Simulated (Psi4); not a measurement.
# C2F6O (SMILES FC(F)(F)OC(F)(F)F) at BLYP/def2-SVP, part 2 of 2

Psi4 1.11. Earlier steps stand in the parts before.

**3. The doublet cation: the energy at UBLYP/def2-SVP**

The input, job.dat:

```
memory 2.2 GB

molecule geom {
  1 2
  F
  C 1 1.316353
  F 2 1.325271 1 109.37212
  F 2 1.324155 1 108.863 3 118.15635
  O 2 1.371201 1 106.5134 4 120.23872
  C 5 1.371206 2 120.08309 1 163.3939
  F 6 1.316355 5 106.51393 2 163.3853
  F 6 1.324161 7 108.8632 5 -120.23865
  F 6 1.325273 7 109.37174 8 -118.15587
  symmetry c1
}

set {
  basis                def2-SVP
  reference            uks
  puream               true
  e_convergence        1e-09
  d_convergence        1e-08
  scf_type             pk
  dft_radial_points    99
  dft_spherical_points 590
  maxiter              100
}

result, w = energy('blyp', return_wfn=True)
oeprop(w, 'LOWDIN_CHARGES', 'DIPOLE', 'MULLIKEN_CHARGES', title='BLYP')
```

Command:

```console
$ psi4 job.dat job.out -n 1
```

job.out:

```text
Psi4 1.11 release

   => Loading Basis Set <=

    Name: DEF2-SVP
    Role: ORBITAL
    Keyword: BASIS

         ---------------------------------------------------------
                                   SCF
                              UKS Reference
                        1 Threads,   2098 MiB Core
         ---------------------------------------------------------

  ==> Geometry <==

    Molecular point group: c1
    Full point group: C1

    Geometry (in Angstrom), charge = 1, multiplicity = 2:

       Center              X                  Y                   Z               Mass
    ------------   -----------------  -----------------  -----------------  -----------------
         F            0.752282214185    -0.239915607899    -2.207760008554    18.998403162730
         C            0.752282214185    -0.239915607899    -0.891407008554    12.000000000000
         F            0.752282214185    -1.490155297083    -0.451811804951    18.998403162730
         F            1.857041808131     0.351368107651    -0.463299228509    18.998403162730
         O           -0.367375755488     0.449035381247    -0.501657412142    15.994914619570
         C           -0.831065281356     0.336210845469     0.783826365338    12.000000000000
         F           -1.655732307566     1.344456130381     0.973974274506    18.998403162730
         F           -1.492421137432    -0.797146762083     0.961340643524    18.998403162730
         F            0.145605840422     0.392523626995     1.677857077926    18.998403162730

  Running in c1 symmetry.

  Rotational constants: A =      0.09933  B =      0.03991  C =      0.03942 [cm^-1]
  Rotational constants: A =   2977.98293  B =   1196.40866  C =   1181.91588 [MHz]
  Nuclear repulsion =  565.577128226668492

  Charge       = 1
  Multiplicity = 2
  Electrons    = 73
  Nalpha       = 37
  Nbeta        = 36

  ==> Algorithm <==

  SCF Algorithm Type is PK.
  DIIS enabled.
  MOM disabled.
  Fractional occupation disabled.
  Guess Type is SAD.
  Energy threshold   = 1.00e-09
  Density threshold  = 1.00e-08
  Integral threshold = 1.00e-12

  ==> Primary Basis <==

  Basis Set: DEF2-SVP
    Blend: DEF2-SVP
    Number of shells: 54
    Number of basis functions: 126
    Number of Cartesian functions: 135
    Spherical Harmonics?: true
    Max angular momentum: 2

  ==> DFT Potential <==

   => LibXC <=

    Version 7.1.2

   => Composite Functional: BLYP <=

    BLYP GGA Exchange-Correlation Functional

    Deriv               =              1
    GGA                 =           TRUE
    Meta                =          FALSE

    Exchange Hybrid     =          FALSE
    MP2 Hybrid          =          FALSE

   => Exchange Functionals <=

    1.0000     XC_GGA_X_B88

   => Correlation Functionals <=

    1.0000     XC_GGA_C_LYP

   => LibXC Density Thresholds  <==

    XC_GGA_C_LYP:  1.00E-14
    XC_GGA_X_B88:  1.00E-15

   => Molecular Quadrature <=

    Radial Scheme          =       TREUTLER
    Pruning Scheme         =           NONE
    Nuclear Scheme         =       TREUTLER

    Blocking Scheme        =         OCTREE
    BS radius alpha        =              1
    Pruning alpha          =              1
    Radial Points          =             99
    Spherical Points       =            590
    Total Points           =         495010
    Total Blocks           =           3551
    Max Points             =            256
    Max Functions          =            121
    Weights Tolerance      =       1.00E-15

  ==> Integral Setup <==

  Using in-core PK algorithm.
   Calculation information:
      Number of atoms:                   9
      Number of AO shells:              54
      Number of primitives:            108
      Number of atomic orbitals:       135
      Number of basis functions:       126

      Integral cutoff                 1.00e-12
      Number of threads:                 1

  Performing in-core PK
  Using 64024002 doubles for integral storage.
  We computed 847104 shell quartets total.
  Whereas there are 1103355 unique shell quartets.

  ==> DiskJK: Disk-Based J/K Matrices <==

    J tasked:                  Yes
    K tasked:                   No
    wK tasked:                  No
    Memory [MiB]:             1416
    Schwarz Cutoff:          1E-12

  Cached 11.1% of DFT collocation blocks in 0.141 [GiB].

  Minimum eigenvalue in the overlap matrix is 8.0984030350E-03.
  Reciprocal condition number of the overlap matrix is 1.8071141987E-03.
    Using symmetric orthogonalization.

  ==> Pre-Iterations <==

  SCF Guess: Superposition of Atomic Densities via on-the-fly atomic UHF (no occupation information).

   -------------------------
    Irrep   Nso     Nmo
   -------------------------
     A        126     126
   -------------------------
    Total     126     126
   -------------------------

  ==> Iterations <==

                        Total Energy        Delta E     RMS |[F,P]|

   @UKS iter SAD:  -749.94003586042402   -7.49940e+02   0.00000e+00
   @UKS iter   1:  -749.25412090357509    6.85915e-01   5.18448e-03 DIIS/ADIIS
   @UKS iter   2:  -748.74782900827813    5.06292e-01   1.08709e-02 DIIS/ADIIS
   @UKS iter   3:  -749.29468741318601   -5.46858e-01   3.92353e-03 DIIS/ADIIS
   @UKS iter   4:  -749.35222276751415   -5.75354e-02   2.13533e-03 DIIS/ADIIS
   @UKS iter   5:  -749.37255273754988   -2.03300e-02   1.58809e-03 DIIS/ADIIS
   @UKS iter   6:  -749.38598388843366   -1.34312e-02   6.41694e-04 DIIS/ADIIS
   @UKS iter   7:  -749.38339126784626    2.59262e-03   8.02055e-04 DIIS/ADIIS
   @UKS iter   8:  -749.38544309815040   -2.05183e-03   6.24943e-04 DIIS/ADIIS
   @UKS iter   9:  -749.38844743587470   -3.00434e-03   2.14406e-04 DIIS/ADIIS
   @UKS iter  10:  -749.38859993440633   -1.52499e-04   1.41888e-04 DIIS/ADIIS
   @UKS iter  11:  -749.38872104466373   -1.21110e-04   6.47814e-05 DIIS
   @UKS iter  12:  -749.38873538105531   -1.43364e-05   4.76004e-05 DIIS
   @UKS iter  13:  -749.38875241117876   -1.70301e-05   1.09152e-05 DIIS
   @UKS iter  14:  -749.38875310176832   -6.90590e-07   3.17868e-06 DIIS
   @UKS iter  15:  -749.38875316984593   -6.80776e-08   7.83220e-07 DIIS
   @UKS iter  16:  -749.38875317352552   -3.67959e-09   3.24148e-07 DIIS
   @UKS iter  17:  -749.38875317421150   -6.85986e-10   7.42898e-08 DIIS
   @UKS iter  18:  -749.38875317424652   -3.50155e-11   2.14889e-08 DIIS
   @UKS iter  19:  -749.38875317417046    7.60565e-11   9.30081e-08 DIIS
   @UKS iter  20:  -749.38875317425072   -8.02629e-11   7.15037e-09 DIIS
  Energy and wave function converged.

  ==> Post-Iterations <==

   Electrons on quadrature grid:
      Nalpha   =   36.9999996337 ; deviation = -3.663e-07
      Nbeta    =   35.9999995057 ; deviation = -4.943e-07
      Ntotal   =   72.9999991394 ; deviation = -8.606e-07

   @Spin Contamination Metric:   1.444593261E-03
   @S^2 Expected:                7.500000000E-01
   @S^2 Observed:                7.514445933E-01
   @S   Expected:                5.000000000E-01
   @S   Observed:                5.000000000E-01

    Orbital Energies [Eh]
    ---------------------

    Alpha Occupied:

       1A    -24.622236     2A    -24.622134     3A    -24.608441
       4A    -24.608357     5A    -24.603249     6A    -24.603215
       7A    -19.227371     8A    -10.500395     9A    -10.500364
      10A     -1.507622    11A     -1.482272    12A     -1.393679
      13A     -1.389736    14A     -1.386657    15A     -1.383058
      16A     -1.342250    17A     -0.998829    18A     -0.871146
      19A     -0.851744    20A     -0.836054    21A     -0.829316
      22A     -0.806776    23A     -0.795649    24A     -0.742002
      25A     -0.710084    26A     -0.683733    27A     -0.681430
      28A     -0.675998    29A     -0.669182    30A     -0.665786
      31A     -0.654192    32A     -0.640360    33A     -0.632074
      34A     -0.630806    35A     -0.627650    36A     -0.612915
      37A     -0.612329

    Alpha Virtual:

      38A     -0.173038    39A     -0.161530    40A     -0.150042
      41A     -0.133852    42A     -0.100227    43A     -0.092196
      44A     -0.089842    45A     -0.024604    46A      0.023899
      47A      0.088889    48A      0.113831    49A      0.135862
      50A      0.180272    51A      0.189121    52A      0.222061
      53A      0.339382    54A      0.562810    55A      0.600881
      56A      0.709650    57A      0.732637    58A      0.748825
      59A      0.767626    60A      0.788178    61A      0.793968
      62A      0.831645    63A      0.850860    64A      0.900539
      65A      0.912350    66A      0.966692    67A      0.996539
      68A      0.998487    69A      1.027643    70A      1.061036
      71A      1.103163    72A      1.109955    73A      1.127446
      74A      1.159692    75A      1.192051    76A      1.204712
      77A      1.229412    78A      1.269627    79A      1.340942
      80A      1.408626    81A      1.460705    82A      1.476977
      83A      1.507720    84A      1.554499    85A      1.561908
      86A      1.571190    87A      1.593227    88A      1.629997
      89A      1.632550    90A      1.729827    91A      1.854053
      92A      2.256378    93A      2.315229    94A      2.329256
      95A      2.621590    96A      2.640307    97A      2.641697
      98A      2.663319    99A      2.666461   100A      2.674026
     101A      2.674678   102A      2.676891   103A      2.684435
     104A      2.685013   105A      2.689152   106A      2.689786
     107A      2.698445   108A      2.706369   109A      2.708106
     110A      2.768876   111A      2.837437   112A      2.896955
     113A      2.918283   114A      2.923374   115A      3.073837
     116A      3.103653   117A      3.198568   118A      3.225325
     119A      3.241634   120A      3.286318   121A      3.356016
     122A      3.373783   123A      3.477219   124A      3.499639
     125A      3.513924   126A      3.524854

    Beta Occupied:

       1A    -24.618346     2A    -24.618245     3A    -24.606481
       4A    -24.606397     5A    -24.600827     6A    -24.600793
       7A    -19.216347     8A    -10.500826     9A    -10.500795
      10A     -1.501442    11A     -1.477810    12A     -1.387296
      13A     -1.382923    14A     -1.382261    15A     -1.378422
      16A     -1.324139    17A     -0.993255    18A     -0.867303
      19A     -0.847878    20A     -0.825493    21A     -0.825454
      22A     -0.803500    23A     -0.793326    24A     -0.731858
      25A     -0.686432    26A     -0.677216    27A     -0.673079
      28A     -0.667837    29A     -0.660350    30A     -0.657845
      31A     -0.646486    32A     -0.628020    33A     -0.622195
      34A     -0.621973    35A     -0.608605    36A     -0.607960

    Beta Virtual:

      37A     -0.602861    38A     -0.167533    39A     -0.159597
      40A     -0.148202    41A     -0.129349    42A     -0.092298
      43A     -0.089848    44A     -0.087729    45A     -0.019730
      46A      0.025200    47A      0.089262    48A      0.116459
      49A      0.137413    50A      0.181270    51A      0.190394
      52A      0.222668    53A      0.340674    54A      0.568910
      55A      0.621240    56A      0.713951    57A      0.736709
      58A      0.752755    59A      0.771049    60A      0.790205
      61A      0.796944    62A      0.836553    63A      0.853387
      64A      0.913756    65A      0.917863    66A      0.972131
      67A      1.000009    68A      1.001500    69A      1.033836
      70A      1.067981    71A      1.107638    72A      1.113640
      73A      1.129622    74A      1.165511    75A      1.193644
      76A      1.210232    77A      1.231808    78A      1.274215
      79A      1.341874    80A      1.412648    81A      1.464431
      82A      1.479537    83A      1.510465    84A      1.557306
      85A      1.567411    86A      1.573934    87A      1.594643
      88A      1.631968    89A      1.633629    90A      1.732846
      91A      1.856077    92A      2.286566    93A      2.336099
      94A      2.355536    95A      2.637566    96A      2.644414
      97A      2.647731    98A      2.672602    99A      2.676595
     100A      2.680679   101A      2.683703   102A      2.684946
     103A      2.691194   104A      2.691992   105A      2.695843
     106A      2.696573   107A      2.704853   108A      2.714283
     109A      2.718030   110A      2.774228   111A      2.845738
     112A      2.906604   113A      2.923424   114A      2.928231
     115A      3.079345   116A      3.108944   117A      3.202926
     118A      3.230284   119A      3.245113   120A      3.290455
     121A      3.361583   122A      3.378332   123A      3.480035
     124A      3.503650   125A      3.516710   126A      3.527227

    Final Occupation by Irrep:
              A
    DOCC [    36 ]
    SOCC [     1 ]
    NA   [    37 ]
    NB   [    36 ]

  @UKS Final Energy:  -749.38875317425072

   => Energetics <=

    Nuclear Repulsion Energy =            565.5771282266684921
    One-Electron Energy =               -2146.1262197183987155
    Two-Electron Energy =                 912.8593238369821847
    DFT Exchange-Correlation Energy =     -81.6989855195026422
    Empirical Dispersion Energy =           0.0000000000000000
    VV10 Nonlocal Energy =                  0.0000000000000000
    Total Energy =                       -749.3887531742507235

  UHF NO Occupations:
  HONO-2 :   35  A 1.9998902
  HONO-1 :   36  A 1.9996073
  HONO-0 :   37  A 1.0000000
  LUNO+0 :   38  A 0.0003927
  LUNO+1 :   39  A 0.0001098
  LUNO+2 :   40  A 0.0000496
  LUNO+3 :   41  A 0.0000456

Computation Completed

Properties will be evaluated at   0.000000,   0.000000,   0.000000 [a0]

Properties computed using the SCF density matrix

 Multipole Moments:

 ------------------------------------------------------------------------------------
     Multipole            Electronic (a.u.)      Nuclear  (a.u.)        Total (a.u.)
 ------------------------------------------------------------------------------------

 L = 1.  Multiply by 2.5417464519 to convert [e a0] to [Debye]
 Dipole X            :          0.2419261           -0.3404847           -0.0985586
 Dipole Y            :         -0.2957456            0.4161673            0.1204217
 Dipole Z            :          0.3303827           -0.4649380           -0.1345552
 Magnitude           :                                                    0.2057190

 ------------------------------------------------------------------------------------

	total time  =         59 seconds =       0.98 minutes

Properties will be evaluated at   0.000000,   0.000000,   0.000000 [a0]

Properties computed using the BLYP density matrix

 Multipole Moments:

 ------------------------------------------------------------------------------------
     Multipole            Electronic (a.u.)      Nuclear  (a.u.)        Total (a.u.)
 ------------------------------------------------------------------------------------

 L = 1.  Multiply by 2.5417464519 to convert [e a0] to [Debye]
 Dipole X            :          0.2419261           -0.3404847           -0.0985586
 Dipole Y            :         -0.2957456            0.4161673            0.1204217
 Dipole Z            :          0.3303827           -0.4649380           -0.1345552
 Magnitude           :                                                    0.2057190

 ------------------------------------------------------------------------------------
  Mulliken Charges: (a.u.)
   Center  Symbol    Alpha    Beta     Spin     Total
       1     F     4.53160  4.44081  0.09079  0.02760
       2     C     2.75938  2.79300 -0.03362  0.44762
       3     F     4.54231  4.46799  0.07432 -0.01030
       4     F     4.55457  4.41181  0.14276  0.03361
       5     O     4.22428  3.77277  0.45151  0.00295
       6     C     2.75938  2.79300 -0.03362  0.44762
       7     F     4.53160  4.44080  0.09080  0.02760
       8     F     4.55458  4.41180  0.14277  0.03362
       9     F     4.54231  4.46801  0.07429 -0.01032

   Total alpha = 37.00000, Total beta = 36.00000, Total charge =  1.00000

  Lowdin Charges: (a.u.)
   Center  Symbol    Alpha    Beta     Spin     Total
       1     F     4.49074  4.40111  0.08964  0.10815
       2     C     2.93339  2.95547 -0.02208  0.11114
       3     F     4.49863  4.42535  0.07328  0.07602
       4     F     4.51182  4.37059  0.14123  0.11759
       5     O     4.13083  3.69496  0.43587  0.17421
       6     C     2.93339  2.95547 -0.02208  0.11115
       7     F     4.49075  4.40110  0.08964  0.10815
       8     F     4.51182  4.37058  0.14124  0.11759
       9     F     4.49863  4.42537  0.07326  0.07600

  Total alpha = 37.00000, Total beta = 36.00000, Total charge =  1.00000

    Psi4 run time: 0:00:58.71
```

Wall time 60 s (1 thread of Intel Xeon Platinum 8375C at 2.90GHz (Ice Lake), shared host); peak memory 0.87 GiB.

**4. Summary of results**

The summary covers parts 1 to 2.

Level: BLYP/def2-SVP.

```
                                          quantity          value
                       singlet C2F6O: total energy  -749.85763 Eh
                      singlet C2F6O: dipole moment         0.09 D
                        singlet C2F6O: HOMO energy       -8.91 eV
                        singlet C2F6O: LUMO energy        2.72 eV
                      singlet C2F6O: HOMO–LUMO gap       11.63 eV
           singlet C2F6O: largest force on an atom     1.279 eV/Å
                      doublet cation: total energy  -749.38875 Eh
doublet cation: HOMO energy (highest over α and β)      -16.54 eV
 doublet cation: LUMO energy (lowest over α and β)      -16.40 eV
                              doublet cation: ⟨S²⟩          0.751
vertical ionisation energy (to the doublet cation)      12.759 eV
```

**Reading.** Removing an electron at fixed nuclei costs 12.76 eV (1231 kJ/mol). The largest force (singlet C2F6O) is 1.28 eV/Å: the shape isn't a stationary point for this species at this level. The negative HOMO energy of the first species, 8.91 eV, lies 3.85 eV below that difference.
